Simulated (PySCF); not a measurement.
**C₆H₆F₄: runs on many settings**

Which settings matter for C₆H₆F₄ (`CC#CC[C@H](F)C(F)(F)F`)?

Computed with PySCF 2.14.0, with density-fitted response routines of our own, on a single molecule, in the gas phase or a continuum. Atoms are numbered from 0 throughout.

## Step 1: Starting geometry

16 atoms, charge 0, multiplicity 1; geometry from: GFN2-xTB.

Bonds of the start (Å): C0–C1 1.44, C1–C2 1.20, C2–C3 1.45, C3–C4 1.53, C4–F5 1.37, C4–C6 1.54, C6–F7 1.34, C6–F8 1.34, C6–F9 1.34, C0–H10 1.09, C0–H11 1.09, C0–H12 1.09, C3–H13 1.09, C3–H14 1.09, C4–H15 1.10.

## Step 2: Nuclear shieldings: PBE0/pcSseg-1

What the job is given:

```
{"job": {"kind": "nmr", "xc": "PBE0", "basis": "pcSseg-1"}, "charge": 0, "multiplicity": 1}
C      2.971918     0.384016     0.962592
C      1.787997     0.292609     0.141407
C      0.808770     0.224460    -0.545285
C     -0.390606     0.135344    -1.356541
C     -1.555152    -0.449930    -0.556101
F     -2.613535    -0.703133    -1.391973
C     -2.049737     0.510678     0.535204
F     -2.281772     1.742637     0.073270
F     -1.152733     0.625012     1.523738
F     -3.184724     0.081176     1.096276
H      2.691740     0.674973     1.973917
H      3.480360    -0.578705     0.995913
H      3.650623     1.130411     0.552198
H     -0.669713     1.125014    -1.730003
H     -0.213169    -0.519578    -2.214159
H     -1.287866    -1.398554    -0.071864
```

Level: GIAO PBE0/pcSseg-1 NMR shielding, non-relativistic, gas phase.

The run is started by

```
$ OMP_NUM_THREADS=1 python probes_run.py task.json out
```

The driver reads the jobs from task.json and runs them one after another.

Standard output:

```text
coarse grid: 14584 points
cycle   1  E = -630.5953500838  dE =  1.562e+00  |g| = 1.009e+00  |ddm| = 4.068e+00
cycle   2  E = -630.4144423352  dE =  1.809e-01  |g| = 1.516e+00  |ddm| = 1.723e+00
cycle   3  E = -630.7696236373  dE = -3.552e-01  |g| = 1.147e-01  |ddm| = 1.052e+00
cycle   4  E = -630.7708391695  dE = -1.216e-03  |g| = 8.823e-02  |ddm| = 1.813e-01
cycle   5  E = -630.7725170467  dE = -1.678e-03  |g| = 2.763e-02  |ddm| = 7.911e-02
cycle   6  E = -630.7726964913  dE = -1.794e-04  |g| = 4.361e-03  |ddm| = 2.665e-02
cycle   7  E = -630.7726999835  dE = -3.492e-06  |g| = 1.743e-03  |ddm| = 6.111e-03
final grid: 145896 points
cycle   8  E = -630.8586227444  dE = -5.387e-05  |g| = 8.634e-03  |ddm| = 4.873e-02
cycle   9  E = -630.8586132265  dE =  9.518e-06  |g| = 1.185e-02  |ddm| = 2.093e-02
cycle  10  E = -630.8586380063  dE = -2.478e-05  |g| = 1.113e-03  |ddm| = 1.152e-02
cycle  11  E = -630.8586382314  dE = -2.251e-07  |g| = 2.443e-04  |ddm| = 1.161e-03
cycle  12  E = -630.8586382366  dE = -5.206e-09  |g| = 1.658e-04  |ddm| = 2.470e-04
cycle  13  E = -630.8586382428  dE = -6.180e-09  |g| = 4.106e-05  |ddm| = 1.409e-04
cycle  14  E = -630.8586382431  dE = -3.736e-10  |g| = 9.195e-06  |ddm| = 3.382e-05
converged SCF energy = -630.8586382431

GIAO shielding tensors (ppm)
atom      isotropic    diamagn.    paramagn.     s11        s22        s33       span
  0 C      182.487     254.099     -71.612    174.880    175.098    197.483     22.604
  1 C       98.093     267.681    -169.588     10.705     16.207    267.366    256.662
  2 C      110.451     265.987    -155.536     27.110     28.704    275.539    248.429
  3 C      163.748     250.101     -86.353    144.433    165.560    181.251     36.818
  4 C       94.228     248.294    -154.066     68.479     83.504    130.702     62.223
  5 F      391.889     468.027     -76.138    364.386    377.197    434.084     69.697
  6 C       54.416     242.654    -188.237     51.212     51.710     60.327      9.114
  7 F      275.494     473.051    -197.557    193.897    283.843    348.743    154.846
  8 F      252.101     478.461    -226.360    175.572    251.564    329.168    153.596
  9 F      260.330     468.234    -207.904    175.782    261.292    343.916    168.134
 10 H       29.690      30.947      -1.257     24.172     28.747     36.151     11.978
 11 H       29.759      28.952       0.808     24.520     27.861     36.897     12.377
 12 H       29.717      27.320       2.397     24.456     27.728     36.967     12.511
 13 H       28.617      29.433      -0.816     25.183     27.701     32.968      7.785
 14 H       28.827      29.078      -0.252     23.229     28.278     34.973     11.744
 15 H       26.864      30.830      -3.965     24.258     27.649     28.685      4.427
```

Wall time 39 s (1 thread of Arm Neoverse V1, shared host); peak memory 0.94 GiB.

The references, computed at this level on geometries of the same kind, shield at (ppm): ¹H TMS 31.72, ¹³C TMS 186.9, ¹⁹F CFCl3 170.9. Their shielding less the atom's gives the shift. The references are single molecules in the gas phase, so shifts against H2O, NH3, PH3, H3PO4 or CFCl3 are not on the usual liquid scales and can be off by tens of ppm. Atoms listed in one row are averaged.

```csv
atoms,environment,σ (ppm),δ (ppm),δ scaled to CDCl3
C6,CF3 carbon,54.4,132.5,127.4
C4,sp3 CH bonded to F,94.2,92.7,88.6
C1,alkyne carbon,98.1,88.8,84.8
C2,alkyne carbon,110.5,76.5,72.7
C3,propargylic sp3 CH2,163.7,23.2,20.7
C0,propargylic methyl carbon,182.5,4.4,2.4
H15,hydrogen on an sp3 CH bonded to F,26.86,4.85,4.68
H13,hydrogen on a propargylic sp3 CH2,28.62,3.10,3.03
H14,hydrogen on a propargylic sp3 CH2,28.83,2.89,2.83
"H10, H11, H12",hydrogen on a propargylic methyl carbon,29.72,1.99,1.99
"F7, F8, F9",fluorine of a CF3 group,262.6,-91.7,–
F5,fluorine on an sp3 carbon,391.9,-220.9,–
```

The scaled column applies a straight-line fit of computed shieldings to shifts measured in CDCl3; 19F shifts take a fit of their own (root-mean-square error 0.16 ppm for H, 1.9 ppm for C).

Charges from the same density, by scheme (e):

```csv
atoms,Mulliken,IAO,Hirshfeld,ESP fit
C0,-0.18,-0.44,-0.10,-0.58
C1,-0.27,-0.03,-0.05,0.14
C2,-0.10,-0.10,-0.08,-0.27
C3,-0.18,-0.29,-0.07,-0.21
C4,0.11,0.15,0.05,0.11
F5,-0.32,-0.31,-0.10,-0.21
C6,0.80,0.80,0.25,0.42
"F7, F8, F9",-0.26,-0.28,-0.09,-0.15
```

Mayer bond orders: C0–C1 1.23, C1–C2 2.62, C2–C3 1.07, C3–C4 1.04, C4–F5 0.89, C4–C6 0.94, C6–F7 1.00, C6–F8 1.00, C6–F9 1.01.

Orbitals, density, ELF and potential are computed afterwards from the orbital file.

Frontier orbitals at PBE0/pcSseg-1, with the share of their density that lies nearest to each atom:

```csv
orbital,energy (eV),lies on
HOMO,-7.64,"C1, C2 about 39 % each"
LUMO,1.05,"C1, C2 about 24 % each; H14 11 %; H10 8 %"
```

ELF in a plane through or near 8 of the atoms.

Values, 10 rows by 14 columns:
```
0.00 0.00 0.00 0.00 0.00 0.00 0.00 0.00 0.00 0.00 0.00 0.00 0.00 0.00
0.00 0.00 0.00 0.00 0.00 0.00 0.00 0.00 0.00 0.00 0.00 0.00 0.00 0.00
0.00 0.00 0.00 0.06 0.04 0.00 0.01 0.36 0.53 0.08 0.53 0.06 0.00 0.00
0.00 0.00 0.13 0.99 0.98 0.01 0.04 0.85 0.78 0.51 0.83 0.37 0.00 0.00
0.00 0.00 0.12 0.68 0.65 0.49 0.26 0.09 0.53 0.41 0.12 0.03 0.00 0.00
0.00 0.00 0.36 0.73 0.89 0.57 0.35 0.58 0.75 0.43 0.59 0.23 0.00 0.00
0.00 0.00 0.03 0.06 0.30 0.80 0.59 0.57 0.55 0.12 0.84 0.18 0.00 0.00
0.00 0.00 0.00 0.00 0.03 0.25 0.04 0.94 0.98 0.01 0.10 0.00 0.00 0.00
0.00 0.00 0.00 0.00 0.00 0.00 0.00 0.35 0.48 0.00 0.00 0.00 0.00 0.00
0.00 0.00 0.00 0.00 0.00 0.00 0.00 0.00 0.00 0.00 0.00 0.00 0.00 0.00
```
The map spans 12.7 Å across and 9.6 Å up, centred on the molecule. Atoms in the plane (x, y in Å): C0 (-3.1, 0.2), C1 (-1.8, -0.3), C2 (-0.7, -0.7), C3 (0.7, -1.2), C6 (1.9, 1.1), F8 (0.7, 1.8), H10 (-3.1, 1.3), H14 (0.8, -2.2).

On the surface of density 0.002 e/bohr³ the electrostatic potential runs from -0.74 V near F5 to 1.16 V near H15.

## Step 3: Ultraviolet spectrum: PBE0/def2-SVPD

Settings changed since step 2:

```diff
@@ -1,2 +1,2 @@
-{"job": {"kind": "nmr", "xc": "PBE0", "basis": "pcSseg-1"}, "charge": 0, "multiplicity": 1}
+{"job": {"kind": "uv", "xc": "PBE0", "basis": "def2-SVPD", "nstates": 6, "ntriplets": 2}, "charge": 0, "multiplicity": 1}
 C      2.971918     0.384016     0.962592
```

Method: TDDFT PBE0/def2-SVPD, vertical, gas phase, core orbitals frozen in the response.

Standard output:

```text
coarse grid: 14584 points
cycle   1  E = -630.2268673446  dE =  1.488e+00  |g| = 9.456e-01  |ddm| = 8.794e+00
cycle   2  E = -630.0622231377  dE =  1.646e-01  |g| = 1.408e+00  |ddm| = 3.662e+00
cycle   3  E = -630.3890002229  dE = -3.268e-01  |g| = 1.134e-01  |ddm| = 1.626e+00
cycle   4  E = -630.3903899679  dE = -1.390e-03  |g| = 8.137e-02  |ddm| = 3.143e-01
cycle   5  E = -630.3918319683  dE = -1.442e-03  |g| = 2.645e-02  |ddm| = 1.408e-01
cycle   6  E = -630.3920011941  dE = -1.692e-04  |g| = 4.471e-03  |ddm| = 5.716e-02
cycle   7  E = -630.3920050369  dE = -3.843e-06  |g| = 1.691e-03  |ddm| = 1.383e-02
final grid: 145896 points
cycle   8  E = -630.4786522914  dE = -4.458e-05  |g| = 8.695e-03  |ddm| = 1.484e-01
cycle   9  E = -630.4786413080  dE =  1.098e-05  |g| = 1.203e-02  |ddm| = 2.829e-02
cycle  10  E = -630.4786678590  dE = -2.655e-05  |g| = 1.077e-03  |ddm| = 1.460e-02
cycle  11  E = -630.4786680915  dE = -2.325e-07  |g| = 2.052e-04  |ddm| = 1.937e-03
cycle  12  E = -630.4786680955  dE = -3.963e-09  |g| = 1.425e-04  |ddm| = 4.559e-04
cycle  13  E = -630.4786681000  dE = -4.505e-09  |g| = 4.016e-05  |ddm| = 2.462e-04
cycle  14  E = -630.4786681004  dE = -3.611e-10  |g| = 1.089e-05  |ddm| = 8.895e-05
converged SCF energy = -630.4786681004

Static polarisability (au): isotropic 74.374, principal 59.370 64.629 99.121

Singlet excitations
state   eV       nm        f      main configurations
  1   6.6340    186.9   0.00015   H->L+2 0.45, H-1->L+2 0.15, H->L+3 0.13
  2   6.9185    179.2   0.00614   H-1->L+2 0.39, H->L+3 0.31, H->L 0.13
  3   6.9628    178.1   0.00180   H-1->L+3 0.49, H->L 0.14, H->L+2 0.11
  4   7.0032    177.0   0.00601   H->L 0.64, H->L+2 0.12, H-1->L+3 0.09
  5   7.0784    175.2   0.00771   H-1->L 0.81
  6   7.6053    163.0   0.00028   H->L+1 0.89

Triplet excitations (Tamm-Dancoff, eV): 5.4387 5.9499
```

Run time: 65 s. Hardware: 1 thread of Arm Neoverse V1, shared host; peak memory 1.1 GiB.

The orbitals next to the gap, with their largest atomic shares:

```csv
orbital,eV,atoms
HOMO−3,-10.84,"F5 43 %, C4 17 %, C3 15 %"
HOMO−2,-10.43,"F5 30 %, C4 20 %, C6 11 %"
HOMO−1,-7.75,"C2 38 %, C1 36 %, C0 8 %"
HOMO,-7.68,"C2 37 %, C1 37 %, C0 8 %"
LUMO,0.51,"C0 19 %, C1 15 %, C2 13 %"
LUMO+1,0.90,"C4 16 %, F5 13 %, C0 11 %"
LUMO+2,0.97,"C1 20 %, C2 18 %, C0 12 %"
```

With each of the 6 states as a Gaussian band of 0.4 eV half-width at 1/e, the curve within the window shown has maxima at 177 nm (ε 860) L/(mol cm). Beyond the last state computed it falls off for lack of states. The curve at chosen wavelengths:

```csv
nm,ε (L/mol/cm)
157,13
159,27
161,55
163,104
165,184
167,297
169,437
170,512
172,659
174,778
176,846
178,854
180,801
182,704
184,581
186,452
188,334
190,234
192,157
193,126
195,79
197,48
199,28
201,16
203,9
205,5
```

Leading natural transition orbitals of singlet state 5: the hole lies on C1, C2 about 39 % each; the particle on H11, H12 about 15 % each; C1, C2 about 11 % each; H10, H14 about 11 % each.

Leading natural transition orbitals of singlet state 1: the hole lies on C1, C2 about 41 % each; the particle on C1, C2 about 31 % each; H12 7 %.

Further results of this job:

```csv
property,computed
dipole moment (D),2.87
polarisability (Å³),11.02
HOMO–LUMO gap (eV),8.19
−ε(HOMO) (eV),7.68
```

## Step 4: Indirect couplings: PBE0/def2-SVP

What the job is given:

```
{"job": {"kind": "j", "xc": "PBE0", "basis": "def2-SVP", "scf": {"max_cycle": 90}}, "charge": 0, "multiplicity": 1}
C      3.061076     0.395536     0.991470
C      1.841637     0.301387     0.145649
C      0.833033     0.231194    -0.561644
C     -0.402324     0.139404    -1.397237
C     -1.601807    -0.463428    -0.572784
F     -2.691941    -0.724227    -1.433732
C     -2.111229     0.525998     0.551260
F     -2.350225     1.794916     0.075468
F     -1.187315     0.643762     1.569450
F     -3.280266     0.083611     1.129164
H      2.772492     0.695222     2.033135
H      3.584771    -0.596066     1.025790
H      3.760142     1.164323     0.568764
H     -0.689804     1.158764    -1.781903
H     -0.219564    -0.535165    -2.280584
H     -1.326502    -1.440511    -0.074020
```

Level: PBE0/def2-SVP indirect spin-spin coupling, non-relativistic, gas phase.

Standard output:

```text
final grid: 145896 points
cycle   1  E = -630.2112574467  dE =  9.753e-01  |g| = 1.076e+00  |ddm| = 4.251e+00
cycle   2  E = -629.8933037461  dE =  3.180e-01  |g| = 1.774e+00  |ddm| = 2.486e+00
cycle   3  E = -630.4235476410  dE = -5.302e-01  |g| = 1.139e-01  |ddm| = 1.625e+00
cycle   4  E = -630.4234164652  dE =  1.312e-04  |g| = 1.170e-01  |ddm| = 2.065e-01
cycle   5  E = -630.4266666974  dE = -3.250e-03  |g| = 2.663e-02  |ddm| = 1.124e-01
cycle   6  E = -630.4268464640  dE = -1.798e-04  |g| = 5.111e-03  |ddm| = 2.960e-02
cycle   7  E = -630.4268512914  dE = -4.827e-06  |g| = 1.866e-03  |ddm| = 7.010e-03
cycle   8  E = -630.4268518685  dE = -5.771e-07  |g| = 2.147e-04  |ddm| = 2.062e-03
cycle   9  E = -630.4268518777  dE = -9.211e-09  |g| = 9.720e-05  |ddm| = 3.222e-04
cycle  10  E = -630.4268518793  dE = -1.607e-09  |g| = 2.420e-05  |ddm| = 9.816e-05
cycle  11  E = -630.4268518794  dE = -6.776e-11  |g| = 1.434e-05  |ddm| = 3.558e-05
converged SCF energy = -630.4268518794

Indirect spin-spin couplings (Hz)
  i      j    bonds     total        FC       PSO       DSO        SD
  0 C    5 F    5     -0.302    -0.282     0.128    -0.152     0.003
  0 C    8 F    6     -1.660    -1.636    -0.093     0.063     0.005
  0 C    9 F    6     -0.240    -0.197     0.094    -0.140     0.002
  0 C   10 H    1    177.552   176.154     0.872     0.525         -
  0 C   11 H    1    177.953   176.552     0.884     0.517         -
  0 C   12 H    1    177.809   176.409     0.884     0.516         -
  0 C   13 H    4     -2.473    -2.401     0.101    -0.173         -
  0 C   14 H    4     -2.649    -2.573     0.107    -0.183         -
  1 C    5 F    4      5.188     5.703     0.127    -0.220    -0.422
  1 C    8 F    5      9.504     9.794    -0.989     0.180     0.519
  1 C    9 F    5      0.825     0.860     0.131    -0.192     0.025
  1 C   10 H    2    -20.209   -20.063    -0.031    -0.115         -
  1 C   11 H    2    -19.963   -19.798    -0.029    -0.136         -
  1 C   12 H    2    -20.010   -19.859    -0.017    -0.133         -
  1 C   13 H    3     10.178    10.008     0.450    -0.280         -
  1 C   14 H    3     10.919    10.755     0.465    -0.301         -
  1 C   15 H    4     -0.568    -0.521    -0.062     0.015         -
  2 C    5 F    3     35.442    35.788    -0.595    -0.176     0.424
  2 C    7 F    4      0.355     0.212     0.165     0.062    -0.083
  2 C    8 F    4      3.980     4.419    -0.489     0.306    -0.255
  2 C    9 F    4     -1.883    -1.812     0.149    -0.190    -0.030
  2 C   10 H    3     11.292    11.179     0.433    -0.321         -
  2 C   11 H    3     10.984    10.866     0.448    -0.329         -
  2 C   12 H    3     10.849    10.740     0.435    -0.326         -
  2 C   13 H    2    -19.431   -19.378    -0.104     0.051         -
  2 C   14 H    2    -21.419   -21.351    -0.080     0.012         -
  2 C   15 H    3      2.043     1.868    -0.085     0.261         -
  3 C    5 F    2     54.956    54.809    -0.828     0.099     0.876
  3 C    7 F    3      5.801     6.385    -0.735     0.172    -0.021
  3 C    8 F    3     -0.607    -0.616     0.024     0.080    -0.095
  3 C    9 F    3      8.978     8.262     0.490    -0.262     0.489
  3 C   10 H    4     -2.697    -2.623     0.087    -0.162         -
  3 C   11 H    4     -2.743    -2.672     0.085    -0.156         -
  3 C   12 H    4     -2.722    -2.651     0.081    -0.152         -
  3 C   13 H    1    178.603   177.209     0.435     0.959         -
  3 C   14 H    1    182.596   181.192     0.505     0.899         -
  3 C   15 H    2     -3.535    -3.544    -0.040     0.049         -
  4 C    5 F    1   -336.135  -378.736    22.513     1.032    19.055
  4 C    7 F    2     58.480    56.680    -0.312     0.190     1.921
  4 C    8 F    2     63.390    65.760    -2.620     0.240     0.010
  4 C    9 F    2     49.900    50.178    -1.728     0.178     1.272
  4 C   10 H    5      3.705     3.706     0.025    -0.026         -
  4 C   11 H    5      0.871     0.878     0.036    -0.043         -
  4 C   12 H    5      4.781     4.810     0.084    -0.114         -
  4 C   13 H    2    -11.440   -11.483    -0.146     0.189         -
  4 C   14 H    2    -10.812   -10.893    -0.081     0.162         -
  4 C   15 H    1    212.521   211.819    -0.602     1.303         -
  5 F    6 C    2     59.506    63.038    -3.963     0.376     0.055
  5 F    7 F    3    -13.936    -1.806   -10.417     0.085    -1.798
  5 F    8 F    3     12.189     3.342    -7.480    -1.217    17.543
  5 F    9 F    3     -9.651     3.208   -14.907     0.413     1.635
  5 F   10 H    6      0.518     0.693     0.373    -0.559     0.012
  5 F   12 H    6      0.957     1.020     0.468    -0.598     0.067
  5 F   13 H    3      1.277     0.088     1.479     0.110    -0.400
  5 F   14 H    3      8.228     7.143     1.297     0.373    -0.584
  5 F   15 H    2     63.146    59.761     7.400    -0.349    -3.666
  6 C    7 F    1   -472.652  -449.063   -31.900     1.440     6.872
  6 C    8 F    1   -466.772  -445.618   -30.243     1.435     7.654
  6 C    9 F    1   -482.539  -459.135   -31.837     1.422     7.012
  6 C   12 H    6     -0.177    -0.143     0.064    -0.097         -
  6 C   13 H    3      4.305     4.146    -0.178     0.336         -
  6 C   14 H    3     11.074    11.055     0.205    -0.187         -
  6 C   15 H    2     -3.224    -3.520    -0.147     0.442         -
  7 F    8 F    2    315.427   265.456    -6.194     0.047    56.118
  7 F    9 F    2    284.868   254.172   -22.173    -0.008    52.878
  7 F   13 H    4      0.448     0.254    -1.371     1.689    -0.125
  7 F   14 H    4      0.333     0.685     0.707    -0.936    -0.123
  7 F   15 H    3     23.298    23.913     1.080    -1.706     0.011
  8 F    9 F    2    315.037   257.714    -0.453     0.002    57.774
  8 F   10 H    7      2.798     2.625    -0.612     0.788    -0.003
  8 F   11 H    7      0.466     0.609    -0.024    -0.125     0.006
  8 F   12 H    7      0.851     1.010     0.062    -0.225     0.003
  8 F   13 H    4      0.374     0.152     0.651    -0.240    -0.189
  8 F   14 H    4     -3.710    -3.366     0.896    -1.120    -0.120
  8 F   15 H    3     -1.709    -1.766     0.095     0.632    -0.670
  9 F   10 H    7      0.206     0.306     0.261    -0.370     0.008
  9 F   13 H    4     -1.319    -0.906     0.688    -1.060    -0.042
  9 F   14 H    4      6.452     6.654     0.985    -1.259     0.073
  9 F   15 H    3     -1.283    -1.901     0.759     0.244    -0.385
 10 H   11 H    2    -15.317   -14.809     2.075    -2.583         -
 10 H   12 H    2    -15.569   -15.059     2.075    -2.584         -
 10 H   13 H    5      0.609     0.842     0.363    -0.596         -
 10 H   14 H    5      4.023     4.341     0.563    -0.881         -
 10 H   15 H    6     -0.161    -0.125    -0.013    -0.023         -
 11 H   12 H    2    -15.398   -14.881     2.092    -2.609         -
 11 H   13 H    5      3.792     4.093     0.536    -0.837         -
 11 H   14 H    5      3.305     3.484     0.236    -0.415         -
 12 H   13 H    5      3.033     3.194     0.201    -0.363         -
 12 H   14 H    5      0.618     0.846     0.361    -0.589         -
 12 H   15 H    6     -0.356    -0.165     0.358    -0.548         -
 13 H   14 H    2    -15.652   -15.512     1.407    -1.548         -
 13 H   15 H    3      8.025     8.696     1.492    -2.163         -
 14 H   15 H    3      2.106     1.993     0.194    -0.081         -
```

It took 48 s on 1 thread of Arm Neoverse V1, shared host; peak memory 0.89 GiB.

All coordinates were scaled by 1.03, so these values belong to a distorted geometry and are kept out of the summary. Its HOMO lies at -7.53 eV, against -7.64 eV in step 2 (PBE0/pcSseg-1), a different level, so the two don't compare directly.

(Continued in part 2 of 2.)
